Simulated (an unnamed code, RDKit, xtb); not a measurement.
# Isomers of C2H7AlBBr, a sample narrowed down, part 2 of 2

A sample of isomers of C2H7AlBBr is drawn. Aim: find which of them has the lowest free energy at 298.15 K, then its properties. The sample is small against all isomers, and the most stable one of this formula need not be in it.

xtb, the unnamed code and PySCF; isolated molecules. The steps go on from the part before.

## Step 6: After refinement

| label | spin | r2SCAN-D4/def2-SVP (kcal/mol) | B3LYP-D3(BJ)/def2-SVP, relaxed (kcal/mol) | time |
| --- | --- | --- | --- | --- |
| c563d | singlet | 0.0 | 0.0 | 2.3 min |
| c671c | singlet | 51.4 | 48.6 | 4.2 min |
| c671b | singlet | 50.8 | 48.7 | 73 s |

c563d: Bond lengths: C1–Al3 1.979 Å, C2–Al3 1.944 Å, C1–B4 1.521 Å, Al3–Br5 2.275 Å, B4–H6 1.211 Å, B4–H7 1.209 Å, C1–H8 1.104 Å, C1–H9 1.101 Å, C2–H10 1.103 Å, C2–H11 1.104 Å, C2–H12 1.102 Å. Some angles: C1–Al3–C2 124.2°, C1–Al3–Br5 116.8°, C2–Al3–Br5 118.8°, Al3–C1–B4 103.2°, Al3–C1–H8 100.4°, Al3–C1–H9 104.5°, B4–C1–H8 115.8°, B4–C1–H9 117.1°, Al3–C2–H10 110.7°, Al3–C2–H11 110.8°.

c671c: Bond lengths: C1–Al3 2.037 Å, C2–Al3 1.952 Å, C1–B4 1.496 Å, C1–Br5 2.043 Å, B4–H6 1.211 Å, B4–H7 1.204 Å, C1–H8 1.094 Å, Al3–H9 1.580 Å, C2–H10 1.103 Å, C2–H11 1.102 Å, C2–H12 1.105 Å. Some angles: C1–Al3–C2 120.4°, Al3–C1–B4 107.7°, Al3–C1–Br5 79.2°, B4–C1–Br5 118.6°, C1–Al3–H9 113.1°, C2–Al3–H9 125.8°, Al3–C1–H8 110.4°, B4–C1–H8 125.4°, Br5–C1–H8 106.0°, Al3–C2–H10 111.5°.

c671b: Bond lengths: C1–Al3 2.036 Å, C2–Al3 1.953 Å, C1–B4 1.496 Å, C1–Br5 2.044 Å, B4–H6 1.211 Å, B4–H7 1.203 Å, C1–H8 1.094 Å, Al3–H9 1.577 Å, C2–H10 1.105 Å, C2–H11 1.102 Å, C2–H12 1.103 Å. Some angles: C1–Al3–C2 116.2°, Al3–C1–B4 107.1°, Al3–C1–Br5 79.1°, B4–C1–Br5 118.5°, C1–Al3–H9 117.4°, C2–Al3–H9 125.7°, Al3–C1–H8 110.8°, B4–C1–H8 125.5°, Br5–C1–H8 106.1°, Al3–C2–H10 110.6°.

## Step 7: Vibrations and thermal terms

The lowest few in one piece go on as finalists. In this search the thermal terms come from GFN2-xTB at its own nearest minimum. The first, c563d:

File start.xyz:

```xyz
12
c563d
C     -1.364271     0.196265     0.605781
C      2.031838    -0.103571     1.241461
Al     0.513381    -0.048123     0.029066
B     -1.792496    -1.209804     0.996139
Br     0.893349    -0.154655    -2.211514
H     -1.526929    -1.654390     2.090865
H     -2.314067    -1.945715     0.190817
H     -1.225617     0.906358     1.440312
H     -1.863590     0.649315    -0.264045
H      2.679560    -0.967755     1.016151
H      2.658148     0.797895     1.125639
H      1.720176    -0.169830     2.296197
```

Run with:

```
$ xtb start.xyz --gfn 2 --ohess tight
```

Log (excerpt; [...] marks lines left out):

```text
* xtb version 6.7.1
[...]
          :  # basis functions                  39          :
[...]
          :  # electrons                        28          :
[...]
          :  Hamiltonian                  GFN2-xTB          :
[...]
          :  net charge                          0          :
          :  unpaired electrons                  0          :
[...]
   *** convergence criteria satisfied after 17 iterations ***
[...]
   *** GEOMETRY OPTIMIZATION CONVERGED AFTER 22 ITERATIONS ***
[...]
   *** convergence criteria satisfied after 3 iterations ***
[...]
         ::                     SUMMARY                     ::
         :::::::::::::::::::::::::::::::::::::::::::::::::::::
         :: total energy             -14.271653311561 Eh    ::
         :: gradient norm              0.000254643695 Eh/a0 ::
         :: HOMO-LUMO gap              3.952819692070 eV    ::
         ::.................................................::
         :: SCC energy               -14.421095142303 Eh    ::
         :: -> isotropic ES            0.053746549735 Eh    ::
         :: -> anisotropic ES          0.002228588707 Eh    ::
         :: -> anisotropic XC         -0.008320753441 Eh    ::
         :: -> dispersion             -0.006856271928 Eh    ::
         :: repulsion energy           0.149441830742 Eh    ::
         :: add. restraining           0.000000000000 Eh    ::
         :: total charge               0.000000000000 e     ::
         :::::::::::::::::::::::::::::::::::::::::::::::::::::
[...]
        14        2.0000           -0.3925365             -10.6815 (HOMO)
        15                         -0.2472735              -6.7287 (LUMO)
[...]
molecular dipole:
                 x           y           z       tot (Debye)
 q only:        0.062       0.389       0.813
   full:       -0.043       0.544       1.835       4.866
molecular quadrupole (traceless):
[...]
          | TOTAL ENERGY              -14.271653311596 Eh   |
          | TOTAL ENTHALPY            -14.180998555700 Eh   |
          | TOTAL FREE ENERGY         -14.227042669241 Eh   |
          | GRADIENT NORM               0.000254189798 Eh/α |
[...]
```

## Step 8: Zero-point energy and free-energy terms

As xtb prints them, at 298.15 K, with its own treatment of low modes:

| label | SMILES | spin | lowest mode (cm⁻¹) | zero-point (kcal/mol) | G − E (kcal/mol) |
| --- | --- | --- | --- | --- | --- |
| c563d | B[CH2][Al]([CH3])[Br] | singlet | 33 | 50.4 | 28.0 |
| c671c | [BH2][CH]1[Br][AlH]1[CH3] ‡ | singlet | 56i | 47.9 | 27.1 |
| c671b | [BH2][CH]1[Br][AlH]1[CH3] ‡ | singlet | 46 | 48.0 | 26.4 |

‡ marks the bonded skeleton alone, with all bonds drawn single: no Lewis structure was assigned that passes a check against the bond lengths.

c671c keeps an imaginary mode, so the thermal terms were not taken at a true minimum.

## Step 9: The final energy

Each finalist gets a single point at CCSD(T)/def2-SVP + MP2/def2-TZVPP - MP2/def2-SVP.

c563d, CCSD(T)/def2-SVP:

File input.yaml:

```yaml
crystal:
  periodic: [false, false, false]
  atoms:
    - {symbol: C, position_ang: [-1.364271, 0.196265, 0.605781]}
    - {symbol: C, position_ang: [2.031838, -0.103571, 1.241461]}
    - {symbol: Al, position_ang: [0.513381, -0.048123, 0.029066]}
    - {symbol: B, position_ang: [-1.792496, -1.209804, 0.996139]}
    - {symbol: Br, position_ang: [0.893349, -0.154655, -2.211514]}
    - {symbol: H, position_ang: [-1.526929, -1.654390, 2.090865]}
    - {symbol: H, position_ang: [-2.314067, -1.945715, 0.190817]}
    - {symbol: H, position_ang: [-1.225617, 0.906358, 1.440312]}
    - {symbol: H, position_ang: [-1.863590, 0.649315, -0.264045]}
    - {symbol: H, position_ang: [2.679560, -0.967755, 1.016151]}
    - {symbol: H, position_ang: [2.658148, 0.797895, 1.125639]}
    - {symbol: H, position_ang: [1.720176, -0.169830, 2.296197]}
basis:
  gaussian:
    orbitals: def2-SVP
correlation:
  method: ccsd_t
  frozen_orbitals: {Br: 9, C: 1, H: 0, B: 1, Al: 5}
```

Run with:

```
$ dft run input.yaml --threads 2 --pin off --max-ram 5220MiB --events-out events.jsonl --progress --plain --runs-dir runs
```

Log (excerpt; [...] marks lines left out):

```text
Warning: RAYON_NUM_THREADS=2 ignored (pool sized by the plan → 2); use --threads N
Functional definition: HF
  name "HF"
[...]
1263 factors; integrals over basis functions are off by at most 1.3e-3 eV
[...]
mean field -79414.88718527 eV, -2918.4432747149 hartree, gradient 3.4e-6 eV, S^2 0.000000; 0 other end points of the search recorded, 0 dependent functions left out
17 core orbitals not correlated: weight in the atoms' cores, before any rotation towards them, 1.000 or more for the frozen orbitals, at most 0.000 for the correlated occupied ones
reference -79414.88718527 eV, -2918.4432747149 hartree; 19, 19 occupied and 91, 91 virtual orbitals, 1263 factors
second order -18.06493065 eV of doubles, -0.00000000 eV of singles
cycle   1  -18.94671653 eV  change   -8.8e-1 eV  update   8.7e-2
[...]
cycle   9  -19.47031063 eV  change    1.7e-6 eV  update   3.1e-5
perturbative correction -0.52882025 eV, -0.0194337858 hartree
Total energy: -79434.88631615 eV, -2919.1782292189 hartree
```

Run time: 44 s. Hardware: 2 threads of AMD EPYC (Zen 3), shared host; peak memory 0.76 GiB.

## Step 10: c563d at MP2/def2-TZVPP

Changes to input.yaml since step 9:

```diff
@@ -16,6 +16,3 @@
 basis:
-  gaussian:
-    orbitals: def2-SVP
-correlation:
-  method: ccsd_t
-  frozen_orbitals: {Br: 9, C: 1, H: 0, B: 1, Al: 5}
+  gaussian: {orbitals: def2-TZVPP}
+correlation: {method: mp2, frozen_orbitals: {Br: 9, C: 1, H: 0, B: 1, Al: 5}}
```

Run with:

```
$ dft run input.yaml --threads 2 --pin off --max-ram 5220MiB --events-out events.jsonl --progress --plain --runs-dir runs
```

Log:

```text
Warning: RAYON_NUM_THREADS=2 ignored (pool sized by the plan → 2); use --threads N
[... 2 set-up lines as earlier in the session ...]
  exchange = exact_x
  correlation = 0
1669 factors; integrals over basis functions are off by at most 1.1e-3 eV
mean field evaluation 1: about -79425.1060 eV, gradient 3.7e1 eV
mean field evaluation 2: about -79425.2506 eV, gradient 3.7e1 eV
mean field evaluation 4: about -79428.8333 eV, gradient 3.2e0 eV
mean field evaluation 8: about -79428.8843 eV, gradient 2.0e-1 eV
mean field -79428.88450591 eV, -2918.9576667604 hartree, gradient 3.0e-6 eV, S^2 0.000000; 0 other end points of the search recorded, 0 dependent functions left out
17 core orbitals not correlated: weight in the atoms' cores, before any rotation towards them, 1.000 or more for the frozen orbitals, at most 0.000 for the correlated occupied ones
reference -79428.88450591 eV, -2918.9576667604 hartree; 19, 19 occupied and 245, 245 virtual orbitals, 1669 factors
second order -21.93936546 eV of doubles, -0.00000000 eV of singles
Total energy: -79450.82387136 eV, -2919.7639235699 hartree
```

It took 22 s on 2 threads of AMD EPYC (Zen 3), shared host; peak memory 0.79 GiB.

## Step 11: c671c at CCSD(T)/def2-SVP

File input.yaml:

```yaml
crystal:
  periodic: [false, false, false]
  atoms:
    - {symbol: C, position_ang: [-1.285618, 0.430041, 0.344799]}
    - {symbol: C, position_ang: [1.518906, -1.439682, 1.130100]}
    - {symbol: Al, position_ang: [-0.416830, -1.202013, 1.200003]}
    - {symbol: B, position_ang: [-0.253097, 1.509759, 0.276231]}
    - {symbol: Br, position_ang: [-1.398394, -0.913335, -1.190631]}
    - {symbol: H, position_ang: [-0.309186, 2.351968, 1.144026]}
    - {symbol: H, position_ang: [0.663884, 1.503023, -0.503651]}
    - {symbol: H, position_ang: [-2.308727, 0.554166, 0.711501]}
    - {symbol: H, position_ang: [-1.422926, -2.059711, 2.064473]}
    - {symbol: H, position_ang: [1.795120, -2.507194, 1.111350]}
    - {symbol: H, position_ang: [1.961898, -0.955442, 0.245431]}
    - {symbol: H, position_ang: [1.998428, -0.999654, 2.022731]}
basis:
  gaussian: {orbitals: def2-SVP}
total_charge: 0
correlation: {method: ccsd_t, frozen_orbitals: {Br: 9, C: 1, H: 0, B: 1, Al: 5}}
```

Run with:

```
$ dft run input.yaml --threads 2 --pin off --max-ram 5220MiB --events-out events.jsonl --progress --plain --runs-dir runs
```

Log (excerpt; [...] marks lines left out):

```text
Warning: RAYON_NUM_THREADS=2 ignored (pool sized by the plan → 2); use --threads N
[... 2 set-up lines as earlier in the session ...]
[...]
1263 factors; integrals over basis functions are off by at most 1.2e-3 eV
[...]
mean field -79412.45274147 eV, -2918.3538105554 hartree, gradient 2.8e-6 eV, S^2 0.000000; 0 other end points of the search recorded, 0 dependent functions left out
17 core orbitals not correlated, not the lowest: weight in the atoms' cores, before any rotation towards them, 0.942 or more for the frozen orbitals, at most 0.066 for the correlated occupied ones
reference -79412.45274147 eV, -2918.3538105554 hartree; 19, 19 occupied and 91, 91 virtual orbitals, 1263 factors
second order -18.10754744 eV of doubles, -0.00000000 eV of singles
cycle   1  -18.95526095 eV  change   -8.5e-1 eV  update   9.8e-2
[...]
cycle   9  -19.56322257 eV  change   -9.2e-6 eV  update   3.8e-5
perturbative correction -0.57807577 eV, -0.0212438927 hartree
Total energy: -79432.59403982 eV, -2919.0939896172 hartree
```

Wall time 47 s (2 threads of AMD EPYC (Zen 3), shared host); peak memory 0.76 GiB.

## Step 12: Putting it together

Energies in kcal/mol from c563d; G adds the thermal terms to the CCSD(T)/def2-SVP + MP2/def2-TZVPP - MP2/def2-SVP energy. The columns left of the relaxed level are at the tight-binding geometries.

| label | SMILES | spin | GFN2-xTB | HF/STO-3G | r2SCAN-D4/def2-SVP | B3LYP-D3(BJ)/def2-SVP | HF/def2-SVP | MP2/def2-SVP | CCSD(T)/def2-SVP + MP2/def2-TZVPP - MP2/def2-SVP | G | share at equilibrium | T1 |
| --- | --- | --- | --- | --- | --- | --- | --- | --- | --- | --- | --- | --- |
| c563d | B[CH2][Al]([CH3])[Br] | singlet | 0.0 | 0.0 | 0.0 | 0.0 | 0.0 | 0.0 | 0.0 | 0.0 | 100.0 % | 0.009 |
| c671b | [BH2][CH]1[Br][AlH]1[CH3] ‡ | singlet | 35.6 | 53.7 | 50.8 | 48.7 | 56.1 | 57.9 | 48.8 | 47.2 | < 0.1 % | 0.011 |
| c671c | [BH2][CH]1[Br][AlH]1[CH3] ‡ | singlet | 35.5 | 54.9 | 51.4 | 48.6 | 56.1 | 55.2 | 49.0 | 48.1 | < 0.1 % | 0.011 |

‡ marks the bonded skeleton alone, with all bonds drawn single: no Lewis structure was assigned that passes a check against the bond lengths.

Lowest found: c563d, `B[CH2][Al]([CH3])[Br]`, a singlet. Bond lengths: C1–Al3 1.979 Å, C2–Al3 1.944 Å, C1–B4 1.521 Å, Al3–Br5 2.275 Å, B4–H6 1.211 Å, B4–H7 1.209 Å, C1–H8 1.104 Å, C1–H9 1.101 Å, C2–H10 1.103 Å, C2–H11 1.104 Å, C2–H12 1.102 Å. Some angles: C1–Al3–C2 124.2°, C1–Al3–Br5 116.8°, C2–Al3–Br5 118.8°, Al3–C1–B4 103.2°, Al3–C1–H8 100.4°, Al3–C1–H9 104.5°, B4–C1–H8 115.8°, B4–C1–H9 117.1°, Al3–C2–H10 110.7°, Al3–C2–H11 110.8°.

```xyz
12

C    -1.3643    0.1963    0.6058
C     2.0318   -0.1036    1.2415
Al    0.5134   -0.0481    0.0291
B    -1.7925   -1.2098    0.9961
Br    0.8933   -0.1547   -2.2115
H    -1.5269   -1.6544    2.0909
H    -2.3141   -1.9457    0.1908
H    -1.2256    0.9064    1.4403
H    -1.8636    0.6493   -0.2640
H     2.6796   -0.9678    1.0162
H     2.6581    0.7979    1.1256
H     1.7202   -0.1698    2.2962
```

## Step 13: Summary of results

The summary covers parts 1 to 2.

```
                                 quantity                                                                    value
                   lowest structure found                                           B[CH2][Al]([CH3])[Br], singlet
                            next finalist          [BH2][CH]1[Br][AlH]1[CH3] ‡, singlet, 47.2 kcal/mol higher in G
share at equilibrium, among the finalists                                                                  100.0 %
                                   funnel  16 starts, 12 minima at GFN2-xTB, 9 screening runs, 3 relaxed, 3 ranked
```

**Reading.** The search ends on `B[CH2][Al]([CH3])[Br]`. Among the finalists first place is clear (47.2 kcal/mol); structures outside the list aren't covered. GFN2-xTB, HF/STO-3G, r2SCAN-D4/def2-SVP, B3LYP-D3(BJ)/def2-SVP, HF/def2-SVP and MP2/def2-SVP already put its bonding pattern lowest among the structures in one piece. 2 minima inside the window were never screened. Lowest found is not proven lowest: the search is finite, and each finalist counts with one conformer. Only 4 drawn patterns were tried, so whole families of isomers are missing, and the result ranks this sample alone.

‡ marks the bonded skeleton alone, with all bonds drawn single: no Lewis structure was assigned that passes a check against the bond lengths.
